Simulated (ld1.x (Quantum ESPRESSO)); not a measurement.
# Pseudopotential generation for Sn: TM, PBE

Aim: build the potential from the settings below, then test how well it stands in for the atom: other configurations, scattering, ghost states and the plane-wave cutoff that it needs.

Program: ld1.x (Quantum ESPRESSO) 7.5. Reference atom: PBE, scalar-relativistic, spherical and spin-unpolarised. All values are calculated.

## 1. Settings

The settings as typed:

```
element                 : tin (Sn, Z = 50)
type                    : norm-conserving Troullier–Martins (Kleinman–Bylander form)
frozen core             : [Kr]
valence charge          : 14
reference configuration : 4d10 5s2 5p2
partial waves           : 5s (bound): rc 1.90 bohr; 5p (bound): rc 2.50 bohr; 4d (bound): rc 1.15 bohr
local potential         : the d channel
core correction         : a·sin(br)/r model core inside 0.85 bohr
```

The outer shells as boxes (Hund's rule for the drawing; the calculation is spin-unpolarised):

```
[Kr] core
4d [↑↓][↑↓][↑↓][↑↓][↑↓]
5s [↑↓]
5p [↑ ][↑ ][  ]
```

An earlier all-electron run gives the scale for the radii.

All-electron outer shells of the reference configuration (PBE, scalar-relativistic, ld1.x):

```json
{"shell": "4s", "level (eV)": "-133.93", "outermost node (bohr)": "0.40", "outermost maximum (bohr)": "0.74"}
{"shell": "4p", "level (eV)": "-89.70", "outermost node (bohr)": "0.41", "outermost maximum (bohr)": "0.79"}
{"shell": "4d", "level (eV)": "-25.84", "outermost node (bohr)": "0.39", "outermost maximum (bohr)": "0.88"}
{"shell": "5s", "level (eV)": "-10.55", "outermost node (bohr)": "0.98", "outermost maximum (bohr)": "2.01"}
{"shell": "5p", "level (eV)": "-3.69", "outermost node (bohr)": "1.09", "outermost maximum (bohr)": "2.55"}
```

## 2. Generating the potential

Sn.in

```
 &input
   title='Sn', zed=50., rel=1, dft='PBE', iswitch=3,
   config='[Kr] 4d10 5s2 5p2',
   nld=3, rlderiv=2.70, eminld=-4.0, emaxld=5.0, deld=0.02
 /
 &inputp
   pseudotype=2, tm=.true., lloc=2,
   nlcc=.true., rcore=0.85,
   file_pseudopw='Sn.UPF', file_wfcaegen='ae.wfc', file_wfcncgen='nc.wfc', file_beta='beta', file_chi='chi'
 /
3
5S  1  0   2.00   0.00  1.90  1.90  0.0
5P  2  1   2.00   0.00  2.50  2.50  0.0
4D  3  2  10.00   0.00  1.15  1.15  0.0
 &test
   configts(1)='4d10 5s2 5p2'
 /
```

Launch:

```bash
$ ld1.x < Sn.in > Sn.out
```

The output, Sn.out (without the banner and most projector matrices):

```text
     Program LD1 v.7.5
     --------------------------- All-electron run ----------------------------

     Sn
     scalar relativistic calculation

     atomic number is 50.00
     dft =PBE   lsd =0 sic =0 latt =0  beta=0.20 tr2=1.0E-14
     Exchange-correlation= PBE
                           (   1   4   3   4   0   0   0)
     mesh =1243 r(mesh) = 100.78374 a.u. xmin = -7.00 dx = 0.01250
     1 Ry =  13.60569312 eV, c = 137.03599908

     n l     nl                  e(Ry)          e(Ha)          e(eV)
     1 0     1S 1( 2.00)     -2132.5094     -1066.2547    -29014.2686
     2 0     2S 1( 2.00)      -321.9321      -160.9660     -4380.1088
     2 1     2P 1( 6.00)      -288.9932      -144.4966     -3931.9523
     3 0     3S 1( 2.00)       -62.1247       -31.0624      -845.2497
     3 1     3P 1( 6.00)       -51.3616       -25.6808      -698.8107
     4 0     4S 1( 2.00)        -9.8437        -4.9218      -133.9301
     4 1     4P 1( 6.00)        -6.5928        -3.2964       -89.7001
     3 2     3D 1(10.00)       -34.7961       -17.3980      -473.4246
     4 2     4D 1(10.00)        -1.8991        -0.9496       -25.8391
     5 0     5S 1( 2.00)        -0.7753        -0.3877       -10.5488
     5 1     5P 1( 2.00)        -0.2715        -0.1358        -3.6941

     final scf error:  8.2E-15 reached in  31 iterations

     Etot =  -12354.410875 Ry,   -6177.205437 Ha, -168090.323077 eV

     Ekin =   12899.149735 Ry,    6449.574868 Ha,  175501.872843 eV
     Encl =  -29875.374000 Ry,  -14937.687000 Ha, -406475.170578 eV
     Eh   =    4951.344976 Ry,    2475.672488 Ha,   67366.480290 eV
     Exc  =    -329.531586 Ry,    -164.765793 Ha,   -4483.505633 eV

     normalization and overlap integrals

     s(1S/1S) =  1.000000  <r> =   0.0291  <r2> =    0.0011  r(max) =   0.0188
     s(2S/2S) =  1.000000  <r> =   0.1255  <r2> =    0.0186  r(max) =   0.1054
     s(2P/2P) =  1.000000  <r> =   0.1096  <r2> =    0.0147  r(max) =   0.0853
     s(3S/3S) =  1.000000  <r> =   0.3393  <r2> =    0.1317  r(max) =   0.3090
     s(3P/3P) =  1.000000  <r> =   0.3377  <r2> =    0.1323  r(max) =   0.3013
     s(4S/4S) =  1.000000  <r> =   0.8186  <r2> =    0.7582  r(max) =   0.7412
     s(4P/4P) =  1.000000  <r> =   0.8859  <r2> =    0.8969  r(max) =   0.7890
     s(3D/3D) =  1.000000  <r> =   0.3146  <r2> =    0.1175  r(max) =   0.2498
     s(4D/4D) =  1.000000  <r> =   1.0991  <r2> =    1.4383  r(max) =   0.8829
     s(5S/5S) =  1.000000  <r> =   2.3966  <r2> =    6.5684  r(max) =   2.0147
     s(5P/5P) =  1.000000  <r> =   3.2510  <r2> =   12.4120  r(max) =   2.5548

     ------------------------ End of All-electron run ------------------------

     --------------------- Generating NC pseudopotential ---------------------

      Generating local pot.: lloc=2, matching radius rcloc =   1.1500

      Computing core charge for nlcc:

       r > 0.85 : true rho core
       r < 0.85 : rho core = a sin(br)/r    a=  20.10  b=   2.76

      Integrated core pseudo-charge :  10.21

      Wfc   5S  rcut= 1.893  Using Troullier-Martins method

      Wfc   5P  rcut= 2.492  Using Troullier-Martins method

     ------------------- End of pseudopotential generation -------------------

     [... the all-electron block is printed once more ...]


     Computing logarithmic derivative in   2.70269
     Computing logarithmic derivative in   2.70269
     Computing the partial wave expansion
     R is outside the sphere for l=    0 j= 0.00
     R is outside the sphere for l=    1 j= 0.00
       no projector for channel:   2

     ---------------------- Testing the pseudopotential ----------------------

     Sn
     scalar relativistic calculation

     atomic number is 50.00   valence charge is 14.00
     dft =PBE   lsd =0 sic =0 latt =0  beta=0.20 tr2=1.0E-14
     mesh =1243 r(mesh) = 100.78374 xmin = -7.00 dx = 0.01250

     n l     nl             e AE (Ry)        e PS (Ry)    De AE-PS (Ry)
     3 2     4D   1(10.00)       -1.89914       -1.89917        0.00002
     1 0     5S   1( 2.00)       -0.77532       -0.77533        0.00000
     2 1     5P   1( 2.00)       -0.27151       -0.27151        0.00000

     eps = 8.2E-15  iter = 17

     Etot =  -12354.410875 Ry,   -6177.205437 Ha, -168090.323077 eV
     Etotps =  -156.940735 Ry,     -78.470368 Ha,   -2135.287485 eV

     Ekin =     102.627860 Ry,      51.313930 Ha,    1396.323166 eV
     Encl =    -339.428330 Ry,    -169.714165 Ha,   -4618.157698 eV
     Ehrt =     119.495354 Ry,      59.747677 Ha,    1625.817119 eV
     Ecxc =     -42.032306 Ry,     -21.016153 Ha,    -571.878662 eV
     (Ecc =     -19.127917 Ry,      -9.563959 Ha,    -260.248573 eV)
     Epseu=       2.396687 Ry,       1.198344 Ha,      32.608590 eV

     ---------------------- End of pseudopotential test ----------------------
```

Wall time 1.4 s (1 thread of Neoverse-V2, shared host). This counts the later configuration tests of the new file too.

All-electron and pseudo partial waves u(r) = r·R(r), from the program's wave files:

```tsv
r (bohr)	5p AE	5p PS	5s AE	5s PS
0.125	-0.0082	0.0023	-0.0683	0.0173
0.250	0.1596	0.0092	0.2281	0.0361
0.375	0.0300	0.0209	0.0348	0.0580
0.500	-0.1493	0.0375	-0.2366	0.0846
0.625	-0.2448	0.0593	-0.3504	0.1180
0.750	-0.2447	0.0867	-0.3027	0.1602
0.875	-0.1785	0.1199	-0.1579	0.2130
1.000	-0.0783	0.1590	0.0235	0.2773
1.125	0.0331	0.2036	0.2028	0.3522
1.250	0.1418	0.2531	0.3602	0.4343
1.375	0.2407	0.3061	0.4881	0.5175
1.500	0.3267	0.3604	0.5854	0.5939
1.625	0.3990	0.4135	0.6547	0.6561
1.750	0.4581	0.4628	0.6996	0.6997
1.875	0.5051	0.5058	0.7243	0.7243
2.000	0.5412	0.5409	0.7327	0.7327
2.125	0.5678	0.5676	0.7282	0.7282
2.250	0.5861	0.5861	0.7137	0.7137
2.375	0.5973	0.5973	0.6917	0.6917
2.500	0.6024	0.6024	0.6643	0.6643
2.625	0.6023	0.6023	0.6331	0.6331
2.750	0.5980	0.5980	0.5995	0.5995
2.875	0.5901	0.5901	0.5645	0.5645
3.000	0.5793	0.5793	0.5291	0.5291
3.125	0.5661	0.5661	0.4938	0.4938
3.250	0.5511	0.5511	0.4592	0.4592
```

## 3. Configuration tests

Sn.test.in

```
 &input
   title='Sn', zed=50., rel=1, dft='PBE', iswitch=2,
   config='[Kr] 4d10 5s2 5p2'
 /
 &test
   file_pseudo='Sn.UPF', nconf=8,
   configts(1)='4d10 5s2 5p2',
   configts(2)='4d10 5s2 5p1',
   configts(3)='4d10 5s2 5p0',
   configts(4)='4d10 5s1 5p0',
   configts(5)='4d10 5s2 5p2.3',
   configts(6)='4d9 5s2 5p3',
   configts(7)='4d9 5s2 5p2',
   configts(8)='4d10 5s1 5p3'
 /
```

Launch:

```bash
$ ld1.x < Sn.test.in > Sn.test.out
```

Sn.test.out, the pseudopotential blocks, each with the warnings that came before it:

```text
     ---------------------- Testing the pseudopotential ----------------------

     Sn
     scalar relativistic calculation

     atomic number is 50.00   valence charge is 14.00
     dft =PBE   lsd =0 sic =0 latt =0  beta=0.20 tr2=1.0E-14
     mesh =1243 r(mesh) = 100.78374 xmin = -7.00 dx = 0.01250

     n l     nl             e AE (Ry)        e PS (Ry)    De AE-PS (Ry)
     3 2     4D   1(10.00)       -1.89914       -1.89917        0.00002
     1 0     5S   1( 2.00)       -0.77532       -0.77533        0.00000
     2 1     5P   1( 2.00)       -0.27151       -0.27151        0.00000

     eps = 8.0E-15  iter = 16

     Etot =  -12354.410875 Ry,   -6177.205437 Ha, -168090.323077 eV
     Etotps =  -156.940734 Ry,     -78.470367 Ha,   -2135.287466 eV

     Ekin =     102.627860 Ry,      51.313930 Ha,    1396.323173 eV
     Encl =    -339.428327 Ry,    -169.714163 Ha,   -4618.157653 eV
     Ehrt =     119.495352 Ry,      59.747676 Ha,    1625.817089 eV
     Ecxc =     -42.032306 Ry,     -21.016153 Ha,    -571.878657 eV
     (Ecc =     -19.127917 Ry,      -9.563959 Ha,    -260.248573 eV)
     Epseu=       2.396687 Ry,       1.198343 Ha,      32.608582 eV

     ---------------------- End of pseudopotential test ----------------------

     ---------------------- Testing the pseudopotential ----------------------

     Sn
     [...]
     n l     nl             e AE (Ry)        e PS (Ry)    De AE-PS (Ry)
     3 2     4D   1(10.00)       -2.48469       -2.48119       -0.00350
     1 0     5S   1( 2.00)       -1.30909       -1.30893       -0.00016
     2 1     5P   1( 1.00)       -0.75374       -0.75373       -0.00000

     eps = 2.5E-15  iter = 20

     Etot =  -12353.905608 Ry,   -6176.952804 Ha, -168083.448573 eV
     Etotps =  -156.435372 Ry,     -78.217686 Ha,   -2128.411659 eV
     dEtot_ae =       0.505267 Ry
     dEtot_ps =       0.505362 Ry,   Delta E=      -0.000096 Ry

     [...]
     ---------------------- End of pseudopotential test ----------------------

     ---------------------- Testing the pseudopotential ----------------------

     Sn
     [...]
     n l     nl             e AE (Ry)        e PS (Ry)    De AE-PS (Ry)
     3 2     4D   1(10.00)       -3.17575       -3.16614       -0.00961  !
     1 0     5S   1( 2.00)       -1.91763       -1.91765        0.00002
     2 1     5P   1( 0.00)       -1.30765       -1.30804        0.00039

     eps = 4.5E-15  iter = 19

     Etot =  -12352.880119 Ry,   -6176.440059 Ha, -168069.496083 eV
     Etotps =  -155.409495 Ry,     -77.704747 Ha,   -2114.453896 eV
     dEtot_ae =       1.530756 Ry
     dEtot_ps =       1.531239 Ry,   Delta E=      -0.000483 Ry

     [...]
     ---------------------- End of pseudopotential test ----------------------

     Warning: n=2, l=1 expected 0 nodes, found 1
     ---------------------- Testing the pseudopotential ----------------------

     Sn
     [...]
     n l     nl             e AE (Ry)        e PS (Ry)    De AE-PS (Ry)
     3 2     4D   1(10.00)       -4.04706       -4.03181       -0.01526  !
     1 0     5S   1( 1.00)       -2.64311       -2.64488        0.00177
     2 1     5P   1( 0.00)       -1.96962       -2.00728        0.03766  !

     eps = 6.8E-15  iter = 12

     Etot =  -12350.603760 Ry,   -6175.301880 Ha, -168038.524645 eV
     Etotps =  -153.131994 Ry,     -76.565997 Ha,   -2083.466914 eV
     dEtot_ae =       3.807115 Ry
     dEtot_ps =       3.808740 Ry,   Delta E=      -0.001626 Ry

     [...]
     ---------------------- End of pseudopotential test ----------------------

     ---------------------- Testing the pseudopotential ----------------------

     Sn
     [...]
     n l     nl             e AE (Ry)        e PS (Ry)    De AE-PS (Ry)
     3 2     4D   1(10.00)       -1.75141       -1.75196        0.00055
     1 0     5S   1( 2.00)       -0.63645       -0.63650        0.00005
     2 1     5P   1( 2.30)       -0.14657       -0.14658        0.00001

     eps = 7.3E-15  iter = 19

     Etot =  -12354.473285 Ry,   -6177.236643 Ha, -168091.172217 eV
     Etotps =  -157.003164 Ry,     -78.501582 Ha,   -2136.136873 eV
     dEtot_ae =      -0.062411 Ry
     dEtot_ps =      -0.062430 Ry,   Delta E=       0.000020 Ry

     [...]
     ---------------------- End of pseudopotential test ----------------------

     ---------------------- Testing the pseudopotential ----------------------

     Sn
     [...]
     n l     nl             e AE (Ry)        e PS (Ry)    De AE-PS (Ry)
     3 2     4D   1( 9.00)       -2.32176       -2.35709        0.03533  !
     1 0     5S   1( 2.00)       -0.91758       -0.91689       -0.00068
     2 1     5P   1( 3.00)       -0.35217       -0.34951       -0.00266

     eps = 3.4E-15  iter = 31

     Etot =  -12352.612679 Ry,   -6176.306339 Ha, -168065.857372 eV
     Etotps =  -155.124385 Ry,     -77.562193 Ha,   -2110.574785 eV
     dEtot_ae =       1.798196 Ry
     dEtot_ps =       1.816349 Ry,   Delta E=      -0.018152 Ry

     [...]
     ---------------------- End of pseudopotential test ----------------------

     BEWARE! Errors in PS-KS equations
     Warning: n=1, l=0 expected 0 nodes, found 2
     Warning: n=3, l=2 expected 0 nodes, found 1
     ---------------------- Testing the pseudopotential ----------------------

     Sn
     [...]
     n l     nl             e AE (Ry)        e PS (Ry)    De AE-PS (Ry)
     3 2     4D   1( 9.00)       -2.93573       -6.36942        3.43369  !
     1 0     5S   1( 2.00)       -1.48133       -1.75283        0.27150  !
     2 1     5P   1( 2.00)       -0.87023       -0.87023        0.00000

     eps = 9.0E-15  iter = 33

     Etot =  -12352.008099 Ry,   -6176.004049 Ha, -168057.631642 eV
     Etotps =  -149.695833 Ry,     -74.847916 Ha,   -2036.715564 eV
     dEtot_ae =       2.402776 Ry
     dEtot_ps =       7.244901 Ry,   Delta E=      -4.842125 Ry

     [...]
     ---------------------- End of pseudopotential test ----------------------

     ---------------------- Testing the pseudopotential ----------------------

     Sn
     [...]
     n l     nl             e AE (Ry)        e PS (Ry)    De AE-PS (Ry)
     3 2     4D   1(10.00)       -2.00782       -2.00844        0.00061
     1 0     5S   1( 1.00)       -0.83895       -0.83915        0.00020
     2 1     5P   1( 3.00)       -0.31727       -0.31716       -0.00011

     eps = 5.0E-15  iter = 18

     Etot =  -12353.897991 Ry,   -6176.948995 Ha, -168083.344936 eV
     Etotps =  -156.427660 Ry,     -78.213830 Ha,   -2128.306740 eV
     dEtot_ae =       0.512884 Ry
     dEtot_ps =       0.513074 Ry,   Delta E=      -0.000190 Ry

     [...]
     ---------------------- End of pseudopotential test ----------------------
```

1 test gave no usable energy difference (4d9 5s2 5p2).

Excitation and ionisation energies from 4d10 5s2 5p2, with the error of the potential. A star marks tests that logged a warning.

| valence configuration | charge | ΔE all-electron (eV) | error AE − PS (meV) |
| --- | --- | --- | --- |
| 4d10 5s2 5p1 | +1 | 6.875 | -1.3 |
| 4d10 5s2 5p0 | +2 | 20.827 | -6.6 |
| 4d10 5s1 5p0 * | +3 | 51.798 | -22 |
| 4d10 5s2 5p2.3 | -0.3 | -0.849 | +0.3 |
| 4d9 5s2 5p3 | 0 | 24.466 | -247 |
| 4d10 5s1 5p3 | 0 | 6.978 | -2.6 |

## 4. Scattering by logarithmic derivatives

Taken from the files of the generation run. The phase is arctan(r·u′/u) with u = r·R, unwrapped, with energies in Ry. A pole is an energy at which the radial function vanishes at the test radius. The pseudo phase is shifted by a multiple of π to meet the all-electron one at the reference energy. Levels narrower than the energy grid can be missing from the poles. The last column is the largest difference on the grid between −1 and +1 Ry.

| channel | radius (bohr) | reference (Ry) | poles AE | poles PS | window around the reference with phases within 0.05 rad (Ry) | largest difference near zero (rad) |
| --- | --- | --- | --- | --- | --- | --- |
| s | 2.70 | -0.78 | 0.41 | 0.38, 4.92 | below 1.9 | 0.009 |
| p | 2.70 | -0.27 | 1.61 | 1.56 | below 3.3 | 0.003 |
| d | 2.70 | -1.90 | -1.84, 3.78 | -1.84, 3.77 | the whole range | 0.001 |

Phases (rad) along the scan:

```tsv
E (Ry)	s AE	s PS	d AE	d PS
-4.00	1.350	1.349	1.381	1.381
-3.52	1.327	1.326	1.367	1.367
-3.04	1.295	1.294	1.347	1.347
-2.56	1.245	1.244	1.313	1.313
-2.08	1.157	1.155	1.144	1.144
-1.60	0.951	0.948	-1.756	-1.756
-1.12	0.164	0.161	-1.835	-1.835
-0.64	-1.087	-1.087	-1.899	-1.899
-0.16	-1.426	-1.428	-1.990	-1.990
0.32	-1.554	-1.559	-2.157	-2.157
0.80	-1.630	-1.639	-2.565	-2.566
1.28	-1.689	-1.707	-3.525	-3.527
1.76	-1.749	-1.786	-4.205	-4.207
2.24	-1.823	-1.917	-4.459	-4.460
2.72	-1.938	-2.268	-4.579	-4.580
3.20	-2.170	-3.636	-4.652	-4.652
3.68	-2.800	-4.380	-4.703	-4.704
4.16	-3.824	-4.575	-4.745	-4.746
4.64	-4.272	-4.671	-4.784	-4.785
```

## 5. Cutoff and ghost test in a Bessel basis

This step uses the generator's waves and projectors in a separate script. Basis: spherical Bessel functions vanishing at 20 bohr, q² up to the cutoff; potential fixed at the reference.

All-electron valence levels (Ry): 5s -0.7753, 5p -0.2715, 4d -1.8991. The lowest levels of each channel (Ry) by cutoff; the last column sums, over occupied levels, occupation times the distance from the level at 400 Ry. A positive value at high cutoff is not a bound level.

```tsv
cutoff (Ry)	s #1	s #2	p #1	p #2	d #1	f #1	Σ f·Δε (mRy)
8	-2.2519	-0.7601	-0.2685	0.0223	-0.0288	0.1045	18740.4
21	-11.3475	-0.7726	-0.8265	-0.2708	-0.7849	0.1045	11149.3
40	-14.1461	-0.7751	-4.1574	-0.2715	-1.6039	0.1045	2953.1
70	-14.4317	-0.7753	-4.9249	-0.2715	-1.8817	0.1045	174.5
100	-14.4351	-0.7753	-4.9584	-0.2715	-1.8987	0.1045	5.0
110	-14.4355	-0.7753	-4.9585	-0.2715	-1.8990	0.1045	1.9
160	-14.4371	-0.7753	-4.9591	-0.2715	-1.8991	0.1045	0.7
200	-14.4373	-0.7753	-4.9593	-0.2715	-1.8991	0.1045	0.1
400	-14.4373	-0.7753	-4.9593	-0.2715	-1.8992	0.1045	0.0
```

The sum stays within 10 mRy from 100 Ry and within 1 mRy from 160 Ry. The sum leaves out empty levels, which can need more. Ghost test: ghost states, bound below the all-electron valence or empty levels of the same l: s at -196.4 eV, p at -67.5 eV.

## 6. Results

| quantity | value |
| --- | --- |
| cutoffs for 10 and 1 mRy, occupied levels | 100 Ry and 160 Ry |
| bound ghosts | s at -196.43 eV, p at -67.48 eV |
| largest test error (AE − PS) | -247 meV, for 4d9 5s2 5p3 (1 test unsolved) |
| largest phase difference near zero energy, channels read | 0.009 rad |

It has a bound ghost (s, p), a state that the atom doesn't have, and that rules the file out. The worst unpolarised test, 4d9 5s2 5p3, is off by 247 meV on 24.5 eV; by total energies transferability rates as poor. Of the tests 1 gave no usable energy difference, which is a warning in itself. It counts as hard, with 100 Ry needed at the looser tolerance. The slowest occupied level is 4d: taken alone it needs 100 Ry to come within 1 mRy, against 30 Ry for 5s. Near zero energy the phases of the channels with partial waves agree within 0.009 rad.
